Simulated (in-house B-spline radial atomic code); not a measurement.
# Ds⁴⁺: excited configurations

Wanted: excitation energies of Ds⁴⁺ as differences of total energies (ΔSCF).

The numbers are computed with in-house B-spline radial atomic code version 1 (scalar-relativistic (spin-free one-electron X2C) TPSSh, spin-polarised, spherical density, exact exchange averaged over the configuration, Fermi nucleus, basis-set limit), except any that are marked as measured or tabulated.

### 1 The atom as given

| Item | Value |
| --- | --- |
| element | darmstadtium (Z = 110) |
| charge | +4 |
| electrons | 106 |
| configuration | [Rn] 5f14 6d5 7s1 |
| Hamiltonian | scalar-relativistic (X2C) |
| nucleus | Fermi, rms radius 6.052 fm |

The outer shells:

[Rn] 5f14 6d5 7s1
```
[Rn] core
5f [↑↓][↑↓][↑↓][↑↓][↑↓][↑↓][↑↓]
6d [↑ ][↑ ][↑ ][↑ ][↑ ]
7s [↑ ]
```

Where spins are not typed, each open shell is filled with up spins first.

The configuration is taken from the isoelectronic series, and need not be the lowest at this charge.

Settings of the run:

```ini
Z = 110
electrons = 106.0
configuration = [Rn] 5f14 6d5 7s1
hamiltonian = x2c
method = tpssh
spin_polarised = True
nucleus = fermi
rms_radius = 6.0522139476378785
mass_number = 282
atomic_mass = 282.166174
speed_of_light = 137.035999084
exact_exchange = averaged over the configuration
```

From the earlier run of the reference: total energy -44770.491461 hartree. Levels, eight at most:

```csv
orbital,occupation,energy (eV),<r> (bohr)
6s up,1,-168.85,0.9803
6s down,1,-166.92,0.9715
5f up,7,-106.38,0.7529
5f down,7,-105.53,0.7468
6p up,3,-105.08,1.206
6p down,3,-101.22,1.190
6d up,5,-52.223,1.629
7s up,1,-48.331,2.141
```

### 2 [Xe] 4f14 5d9 5f14 6s2 6p6 6d5 7s1 7p1

Settings: those of step 1 with these lines changed.

```diff
@@ -2,3 +2,3 @@
 electrons = 106.0
-configuration = [Rn] 5f14 6d5 7s1
+configuration = [Xe] 4f14 5d9 5f14 6s2 6p6 6d5 7s1 7p1
 hamiltonian = x2c
```

Run with:

```
> python run_scf.py task.json out
```

task.json lists these runs, among others, and the program works through them in turn.

From the run's result record (rounded, not every field):

```text
{
  "status": "converged",
  "scf [iteration, energy, orbital gradient]": [
    [1, -44760.7401243, 0.187],
    [2, -44760.7497866, 0.00231],
    [3, -44760.7498337, 0.000768],
    [4, -44760.7498346, 0.000348],
    [5, -44760.7498348, 3.71e-05],
    [6, -44760.7498348, 1.22e-05],
    [7, -44760.7498348, 7.6e-06],
    [8, -44760.7498348, 2.7e-06],
    [9, -44760.7498348, 9.63e-07]
  ],
  "energy [hartree]": {"total": -44760.7498348, "kinetic": 62647.9692731, "nuclear": -122652.738832, "coulomb": 15930.6423931, "exact_exchange": -67.3532035892, "xc": -619.269465492},
  "orbitals [hartree, bohr; first row names the columns]": [
    ["name", "occ", "eps", "<r>"],
    ["1s up", 1.0, -6689.8956, 0.0091068],
    ["1s down", 1.0, -6689.8928, 0.0091069],
    ["2s up", 1.0, -1350.9166, 0.041364],
    ["2s down", 1.0, -1350.8942, 0.041363],
    ["2p up", 3.0, -1045.8414, 0.041342],
    ["2p down", 3.0, -1045.819, 0.041341],
    ["3s up", 1.0, -362.30685, 0.11015],
    ["3s down", 1.0, -362.29663, 0.11015],
    ["3p up", 3.0, -280.361, 0.11827],
    ["3p down", 3.0, -280.35007, 0.11827],
    ["3d up", 5.0, -221.8712, 0.11059],
    ["3d down", 5.0, -221.851, 0.11059],
    ["4s up", 1.0, -104.20028, 0.23676],
    ["4s down", 1.0, -104.17682, 0.23678],
    ["4p up", 3.0, -77.473274, 0.26206],
    ["4p down", 3.0, -77.454344, 0.26207],
    ["4d up", 5.0, -55.498666, 0.27316],
    ["4d down", 5.0, -55.474211, 0.27317],
    ["5s up", 1.0, -28.162373, 0.47087],
    ["5s down", 1.0, -28.087484, 0.4708],
    ["5p up", 3.0, -19.264609, 0.53715],
    ["5p down", 3.0, -19.18355, 0.53731],
    ["4f up", 7.0, -35.848638, 0.26031],
    ["4f down", 7.0, -35.826492, 0.26026],
    ["5d up", 5.0, -11.385604, 0.61149],
    ["5d down", 4.0, -11.317531, 0.61162],
    ["5f up", 7.0, -4.3961215, 0.73832],
    ["5f down", 7.0, -4.320727, 0.73474],
    ["6s up", 1.0, -6.5826768, 0.96803],
    ["6s down", 1.0, -6.4862415, 0.9609],
    ["6p up", 3.0, -4.1589671, 1.1814],
    ["6p down", 3.0, -4.0001157, 1.1674],
    ["6d up", 5.0, -2.1168274, 1.5691],
    ["7s up", 1.0, -1.9082999, 2.0857],
    ["7p up", 1.0, -1.3198281, 2.6099]
  ],
  "sum_r [bohr^k]": {"-1": 1208.434, "1": 52.30265, "2": 55.44961},
  "energy_minus_base [hartree]": 9.74162661
}
```

It took 0.99 s on 1 thread, shared host.

energy_minus_base is the energy less that of the reference run. Meta-GGA runs start from a PBE run whose iterations are not counted.

### 3 Run with [Rn] 5f13 6d5 7s1 8s1

Settings: those of step 2 with these lines changed.

```diff
@@ -2,3 +2,3 @@
 electrons = 106.0
-configuration = [Xe] 4f14 5d9 5f14 6s2 6p6 6d5 7s1 7p1
+configuration = [Rn] 5f13 6d5 7s1 8s1
 hamiltonian = x2c
```

Results of the run:

```text
{
  "status": "converged",
  "scf [iteration, energy, orbital gradient]": [
    [1, -44767.2430671, 0.187],
    [2, -44767.2533304, 0.00227],
    [3, -44767.2533696, 0.00133],
    [4, -44767.2533725, 0.000786],
    [5, -44767.2533737, 0.00014],
    [6, -44767.2533738, 3.3e-05],
    [7, -44767.2533738, 7.83e-06],
    [8, -44767.2533738, 2.96e-06],
    [9, -44767.2533738, 1.1e-06]
  ],
  "energy [hartree]": {"total": -44767.2533738, "kinetic": 62655.415138, "nuclear": -122664.95896, "coulomb": 15929.1545299, "exact_exchange": -67.4486295118, "xc": -619.415451763},
  "orbitals [hartree, bohr; first row names the columns]": [
    ["name", "occ", "eps", "<r>"],
    ["1s up", 1.0, -6689.7834, 0.0091068],
    ["1s down", 1.0, -6689.7807, 0.0091068],
    ["2s up", 1.0, -1350.8136, 0.041365],
    ["2s down", 1.0, -1350.8033, 0.041364],
    ["2p up", 3.0, -1045.7384, 0.041343],
    ["2p down", 3.0, -1045.7287, 0.041342],
    ["3s up", 1.0, -362.28684, 0.11016],
    ["3s down", 1.0, -362.27354, 0.11016],
    ["3p up", 3.0, -280.3439, 0.11828],
    ["3p down", 3.0, -280.32888, 0.11827],
    ["3d up", 5.0, -221.84586, 0.1106],
    ["3d down", 5.0, -221.82807, 0.1106],
    ["4s up", 1.0, -104.1911, 0.23677],
    ["4s down", 1.0, -104.17579, 0.23678],
    ["4p up", 3.0, -77.465655, 0.26209],
    ["4p down", 3.0, -77.453739, 0.26208],
    ["4d up", 5.0, -55.491156, 0.27319],
    ["4d down", 5.0, -55.475685, 0.27318],
    ["5s up", 1.0, -28.180585, 0.47116],
    ["5s down", 1.0, -28.129661, 0.47111],
    ["5p up", 3.0, -19.295374, 0.53772],
    ["5p down", 3.0, -19.241309, 0.53774],
    ["4f up", 7.0, -35.848363, 0.26034],
    ["4f down", 7.0, -35.828691, 0.26034],
    ["5d up", 5.0, -11.430627, 0.6126],
    ["5d down", 5.0, -11.371468, 0.61234],
    ["6s up", 1.0, -6.6733791, 0.96983],
    ["6s down", 1.0, -6.5699061, 0.96236],
    ["6p up", 3.0, -4.2588792, 1.1828],
    ["6p down", 3.0, -4.0921159, 1.1692],
    ["5f up", 7.0, -4.4603826, 0.74147],
    ["5f down", 6.0, -4.3923961, 0.73662],
    ["6d up", 5.0, -2.213765, 1.5556],
    ["7s up", 1.0, -1.9742509, 2.0533],
    ["8s up", 1.0, -0.90297405, 4.0262]
  ],
  "sum_r [bohr^k]": {"-1": 1208.546, "1": 53.55688, "2": 65.15949},
  "energy_minus_base [hartree]": 3.23808763
}
```

It took 0.96 s on 1 thread, shared host.

### 4 Run with [Rn] 5f14 6d4 7s1 7p1

Settings: those of step 3 with these lines changed.

```diff
@@ -2,3 +2,3 @@
 electrons = 106.0
-configuration = [Rn] 5f13 6d5 7s1 8s1
+configuration = [Rn] 5f14 6d4 7s1 7p1
 hamiltonian = x2c
```

Results of the run:

```text
{
  "status": "converged",
  "scf [iteration, energy, orbital gradient]": [
    [1, -44769.7782696, 0.187],
    [2, -44769.7880344, 0.00227],
    [3, -44769.7880599, 0.000812],
    [4, -44769.7880609, 0.000363],
    [5, -44769.7880611, 4.14e-05],
    [6, -44769.7880611, 1.23e-05],
    [7, -44769.7880611, 7.66e-06],
    [8, -44769.7880611, 3.28e-06],
    [9, -44769.7880611, 8.81e-07]
  ],
  "energy [hartree]": {"total": -44769.7880611, "kinetic": 62656.2290009, "nuclear": -122710.961813, "coulomb": 15972.4608992, "exact_exchange": -67.5260640019, "xc": -619.990084328},
  "orbitals [hartree, bohr; first row names the columns]": [
    ["name", "occ", "eps", "<r>"],
    ["1s up", 1.0, -6689.3552, 0.0091068],
    ["1s down", 1.0, -6689.3525, 0.0091068],
    ["2s up", 1.0, -1350.366, 0.041364],
    ["2s down", 1.0, -1350.3583, 0.041364],
    ["2p up", 3.0, -1045.2908, 0.041342],
    ["2p down", 3.0, -1045.2833, 0.041342],
    ["3s up", 1.0, -361.80613, 0.11016],
    ["3s down", 1.0, -361.80283, 0.11016],
    ["3p up", 3.0, -279.86233, 0.11828],
    ["3p down", 3.0, -279.85908, 0.11828],
    ["3d up", 5.0, -221.3651, 0.1106],
    ["3d down", 5.0, -221.35905, 0.1106],
    ["4s up", 1.0, -103.72109, 0.23679],
    ["4s down", 1.0, -103.71375, 0.23679],
    ["4p up", 3.0, -76.999659, 0.2621],
    ["4p down", 3.0, -76.993629, 0.2621],
    ["4d up", 5.0, -55.025202, 0.27322],
    ["4d down", 5.0, -55.017421, 0.27322],
    ["5s up", 1.0, -27.723088, 0.47144],
    ["5s down", 1.0, -27.704529, 0.47153],
    ["5p up", 3.0, -18.851481, 0.53854],
    ["5p down", 3.0, -18.83626, 0.53866],
    ["4f up", 7.0, -35.376062, 0.26039],
    ["4f down", 7.0, -35.369198, 0.26038],
    ["5d up", 5.0, -11.008867, 0.6149],
    ["5d down", 5.0, -10.993853, 0.61461],
    ["6s up", 1.0, -6.3723553, 0.97748],
    ["6s down", 1.0, -6.3063736, 0.9704],
    ["6p up", 3.0, -4.00691, 1.1982],
    ["6p down", 3.0, -3.8827341, 1.1838],
    ["5f up", 7.0, -4.0807865, 0.7513],
    ["5f down", 7.0, -4.051826, 0.7461],
    ["6d up", 4.0, -2.0345736, 1.608],
    ["7s up", 1.0, -1.8691394, 2.12],
    ["7p up", 1.0, -1.2996422, 2.6487]
  ],
  "sum_r [bohr^k]": {"-1": 1208.96, "1": 51.90721, "2": 54.73443},
  "energy_minus_base [hartree]": 0.703400313
}
```

Wall time 0.99 s (1 thread, shared host).

### 5 Configuration [Rn] 5f14 6d4 7s1 7f1

Settings: those of step 4 with these lines changed.

```diff
@@ -2,3 +2,3 @@
 electrons = 106.0
-configuration = [Rn] 5f14 6d4 7s1 7p1
+configuration = [Rn] 5f14 6d4 7s1 7f1
 hamiltonian = x2c
```

Results of the run:

```text
{
  "status": "converged",
  "scf [iteration, energy, orbital gradient]": [
    [1, -44768.9247047, 0.187],
    [2, -44768.9345475, 0.00227],
    [3, -44768.9345768, 0.000818],
    [4, -44768.9345798, 0.000363],
    [5, -44768.9345811, 4.22e-05],
    [6, -44768.9345812, 1.24e-05],
    [7, -44768.9345812, 7.65e-06],
    [8, -44768.9345812, 2.8e-06],
    [9, -44768.9345812, 9.9e-07]
  ],
  "energy [hartree]": {"total": -44768.9345812, "kinetic": 62655.20733, "nuclear": -122691.303761, "coulomb": 15954.5092958, "exact_exchange": -67.5148088265, "xc": -619.832637199},
  "orbitals [hartree, bohr; first row names the columns]": [
    ["name", "occ", "eps", "<r>"],
    ["1s up", 1.0, -6689.5335, 0.0091068],
    ["1s down", 1.0, -6689.5315, 0.0091068],
    ["2s up", 1.0, -1350.5405, 0.041364],
    ["2s down", 1.0, -1350.5329, 0.041364],
    ["2p up", 3.0, -1045.4651, 0.041342],
    ["2p down", 3.0, -1045.4581, 0.041342],
    ["3s up", 1.0, -361.97792, 0.11016],
    ["3s down", 1.0, -361.97479, 0.11016],
    ["3p up", 3.0, -280.03405, 0.11828],
    ["3p down", 3.0, -280.03099, 0.11828],
    ["3d up", 5.0, -221.53685, 0.1106],
    ["3d down", 5.0, -221.53085, 0.1106],
    ["4s up", 1.0, -103.89227, 0.23679],
    ["4s down", 1.0, -103.88527, 0.23679],
    ["4p up", 3.0, -77.17075, 0.2621],
    ["4p down", 3.0, -77.165114, 0.2621],
    ["4d up", 5.0, -55.1963, 0.27322],
    ["4d down", 5.0, -55.188811, 0.27321],
    ["5s up", 1.0, -27.89329, 0.47145],
    ["5s down", 1.0, -27.875169, 0.47153],
    ["5p up", 3.0, -19.021722, 0.53852],
    ["5p down", 3.0, -19.006729, 0.53865],
    ["4f up", 7.0, -35.547097, 0.26039],
    ["4f down", 7.0, -35.540427, 0.26038],
    ["5d up", 5.0, -11.178681, 0.61482],
    ["5d down", 5.0, -11.164114, 0.61458],
    ["6s up", 1.0, -6.5370828, 0.9775],
    ["6s down", 1.0, -6.4740046, 0.97001],
    ["6p up", 3.0, -4.1712176, 1.1971],
    ["6p down", 3.0, -4.0473267, 1.1826],
    ["5f up", 7.0, -4.2491394, 0.75098],
    ["5f down", 7.0, -4.2212013, 0.74579],
    ["6d up", 4.0, -2.1887285, 1.589],
    ["7s up", 1.0, -1.9893146, 2.0812],
    ["7f up", 1.0, -0.51982621, 5.5364]
  ],
  "sum_r [bohr^k]": {"-1": 1208.781, "1": 54.66781, "2": 80.78696},
  "energy_minus_base [hartree]": 1.55688022
}
```

Wall time 0.99 s (1 thread, shared host).

### 6 [Rn] 5f13 6d5 7s1 8p1

Settings: those of step 5 with these lines changed.

```diff
@@ -2,3 +2,3 @@
 electrons = 106.0
-configuration = [Rn] 5f14 6d4 7s1 7f1
+configuration = [Rn] 5f13 6d5 7s1 8p1
 hamiltonian = x2c
```

Results of the run:

```text
{
  "status": "converged",
  "scf [iteration, energy, orbital gradient]": [
    [1, -44767.0526178, 0.187],
    [2, -44767.062574, 0.00226],
    [3, -44767.062609, 0.000786],
    [4, -44767.0626106, 0.000351],
    [5, -44767.0626112, 3.58e-05],
    [6, -44767.0626112, 1.22e-05],
    [7, -44767.0626112, 7.5e-06],
    [8, -44767.0626112, 2.21e-06],
    [9, -44767.0626112, 9.69e-07]
  ],
  "energy [hartree]": {"total": -44767.0626112, "kinetic": 62654.8918207, "nuclear": -122660.084096, "coulomb": 15924.9539723, "exact_exchange": -67.435865898, "xc": -619.38844204},
  "orbitals [hartree, bohr; first row names the columns]": [
    ["name", "occ", "eps", "<r>"],
    ["1s up", 1.0, -6689.8241, 0.0091068],
    ["1s down", 1.0, -6689.8218, 0.0091068],
    ["2s up", 1.0, -1350.8535, 0.041365],
    ["2s down", 1.0, -1350.8435, 0.041364],
    ["2p up", 3.0, -1045.7784, 0.041343],
    ["2p down", 3.0, -1045.7686, 0.041342],
    ["3s up", 1.0, -362.32683, 0.11016],
    ["3s down", 1.0, -362.31364, 0.11016],
    ["3p up", 3.0, -280.38396, 0.11828],
    ["3p down", 3.0, -280.36895, 0.11827],
    ["3d up", 5.0, -221.88591, 0.1106],
    ["3d down", 5.0, -221.86813, 0.1106],
    ["4s up", 1.0, -104.23108, 0.23677],
    ["4s down", 1.0, -104.21588, 0.23678],
    ["4p up", 3.0, -77.505691, 0.26209],
    ["4p down", 3.0, -77.493812, 0.26208],
    ["4d up", 5.0, -55.531152, 0.27319],
    ["4d down", 5.0, -55.515753, 0.27318],
    ["5s up", 1.0, -28.22046, 0.47115],
    ["5s down", 1.0, -28.169593, 0.47111],
    ["5p up", 3.0, -19.335211, 0.53771],
    ["5p down", 3.0, -19.281192, 0.53773],
    ["4f up", 7.0, -35.888364, 0.26034],
    ["4f down", 7.0, -35.868766, 0.26034],
    ["5d up", 5.0, -11.470265, 0.6126],
    ["5d down", 5.0, -11.411267, 0.61234],
    ["6s up", 1.0, -6.7129058, 0.96974],
    ["6s down", 1.0, -6.6091893, 0.96232],
    ["6p up", 3.0, -4.297575, 1.1823],
    ["6p down", 3.0, -4.1310495, 1.1691],
    ["5f up", 7.0, -4.4999301, 0.74141],
    ["5f down", 6.0, -4.4320178, 0.73658],
    ["6d up", 5.0, -2.250982, 1.5556],
    ["7s up", 1.0, -2.0113204, 2.0522],
    ["8p up", 1.0, -0.72219534, 4.8039]
  ],
  "sum_r [bohr^k]": {"-1": 1208.499, "1": 54.33039, "2": 72.80728},
  "energy_minus_base [hartree]": 3.42885022
}
```

Run time: 1 s. Hardware: 1 thread, shared host.

### 7 [Rn] 5f14 6d5 8s1

Settings: those of step 6 with these lines changed.

```diff
@@ -2,3 +2,3 @@
 electrons = 106.0
-configuration = [Rn] 5f13 6d5 7s1 8p1
+configuration = [Rn] 5f14 6d5 8s1
 hamiltonian = x2c
```

Results of the run:

```text
{
  "status": "converged",
  "scf [iteration, energy, orbital gradient]": [
    [1, -44769.5009259, 0.187],
    [2, -44769.511544, 0.00222],
    [3, -44769.5115685, 0.000817],
    [4, -44769.511571, 0.000388],
    [5, -44769.5115717, 8.37e-05],
    [6, -44769.5115718, 2.15e-05],
    [7, -44769.5115718, 7.49e-06],
    [8, -44769.5115718, 3.16e-06],
    [9, -44769.5115718, 1.62e-06],
    [10, -44769.5115718, 3.59e-07]
  ],
  "energy [hartree]": {"total": -44769.5115718, "kinetic": 62654.4739597, "nuclear": -122708.307318, "coulomb": 15971.9649596, "exact_exchange": -67.5785747969, "xc": -620.064598484},
  "orbitals [hartree, bohr; first row names the columns]": [
    ["name", "occ", "eps", "<r>"],
    ["1s up", 1.0, -6689.3659, 0.0091068],
    ["1s down", 1.0, -6689.366, 0.0091068],
    ["2s up", 1.0, -1350.3667, 0.041364],
    ["2s down", 1.0, -1350.3587, 0.041364],
    ["2p up", 3.0, -1045.2914, 0.041342],
    ["2p down", 3.0, -1045.2834, 0.041342],
    ["3s up", 1.0, -361.80691, 0.11016],
    ["3s down", 1.0, -361.80423, 0.11016],
    ["3p up", 3.0, -279.86347, 0.11828],
    ["3p down", 3.0, -279.86056, 0.11828],
    ["3d up", 5.0, -221.36598, 0.1106],
    ["3d down", 5.0, -221.35943, 0.1106],
    ["4s up", 1.0, -103.72346, 0.23679],
    ["4s down", 1.0, -103.71618, 0.23679],
    ["4p up", 3.0, -77.002205, 0.2621],
    ["4p down", 3.0, -76.996297, 0.2621],
    ["4d up", 5.0, -55.02795, 0.27322],
    ["4d down", 5.0, -55.019902, 0.27322],
    ["5s up", 1.0, -27.727483, 0.47145],
    ["5s down", 1.0, -27.707743, 0.47154],
    ["5p up", 3.0, -18.856097, 0.53847],
    ["5p down", 3.0, -18.839915, 0.53867],
    ["4f up", 7.0, -35.378717, 0.2604],
    ["4f down", 7.0, -35.371767, 0.26038],
    ["5d up", 5.0, -11.012318, 0.61477],
    ["5d down", 5.0, -10.99759, 0.6146],
    ["6s up", 1.0, -6.3793327, 0.9803],
    ["6s down", 1.0, -6.3094, 0.97115],
    ["6p up", 3.0, -4.0333275, 1.2015],
    ["6p down", 3.0, -3.8921169, 1.1875],
    ["5f up", 7.0, -4.0855191, 0.75251],
    ["5f down", 7.0, -4.0556179, 0.74644],
    ["6d up", 5.0, -2.0661908, 1.5991],
    ["8s up", 1.0, -0.88541391, 4.1001]
  ],
  "sum_r [bohr^k]": {"-1": 1208.931, "1": 52.83676, "2": 63.23818},
  "energy_minus_base [hartree]": 0.979889643
}
```

It took 1.1 s on 1 thread, shared host.

Radial density 4πr²n(r) and radial functions P(r) = rR(r):

```csv
r (bohr),4πr²n,6d up,8s up
0.00158,142.2,0.0001,0.0543
0.00255,179.0,0.0004,0.0579
0.00411,197.3,0.0012,0.0540
0.00665,181.0,0.0039,0.0364
0.0107,148.0,0.0122,0.0009
0.0174,165.6,0.0363,-0.0459
0.0280,227.2,0.0921,-0.0649
0.0453,194.6,0.1856,-0.0052
0.0732,203.5,0.2296,0.0855
0.118,196.0,0.0236,0.0084
0.191,166.8,-0.3030,-0.1184
0.309,110.3,-0.0088,0.1034
0.499,71.97,0.4647,0.0456
0.806,39.31,-0.1879,-0.2381
1.30,14.91,-0.9075,0.1964
2.11,2.527,-0.6142,0.2242
3.40,0.3621,-0.1212,-0.5355
5.50,0.1512,-0.0048,-0.3886
8.88,0.0007479,0.0000,-0.0273
14.4,2.385e-10,0.0000,0.0000
```

Clear maxima of the radial density (full grid of the record): 0.0041, 0.028, 0.093, 0.24, 4.3 bohr.

### 8 All configurations in order

| net move | configuration | 2|M_S|+1 | energy above the reference (eV) | largest <r> (bohr) |
| --- | --- | --- | --- | --- |
| 6d → 7p | [Rn] 5f14 6d4 7s1 7p1 | 7 | 19.140 | 2.65 |
| 7s → 8s | [Rn] 5f14 6d5 8s1 | 7 | 26.664 | 4.10 |
| 6d → 7f | [Rn] 5f14 6d4 7s1 7f1 | 7 | 42.365 | 5.54 |
| 5f → 8s | [Rn] 5f13 6d5 7s1 8s1 | 9 | 88.113 | 4.03 |
| 5f → 8p | [Rn] 5f13 6d5 7s1 8p1 | 9 | 93.304 | 4.80 |
| 5d → 7p | [Xe] 4f14 5d9 5f14 6s2 6p6 6d5 7s1 7p1 | 9 | 265.08 | 2.61 |

**Reading.** At the bottom stands 6d → 7p (19.140 eV), at the top 5d → 7p (265.08 eV). 3 of them lie more than 60 % above minus the reference's highest level (48.331 eV), in the range where a state can decay by emitting an electron. The reference has 2|M_S|+1 = 7; 3 of the configurations differ from it in spin. These are spherical averages at the typed spins, not spectroscopic levels.
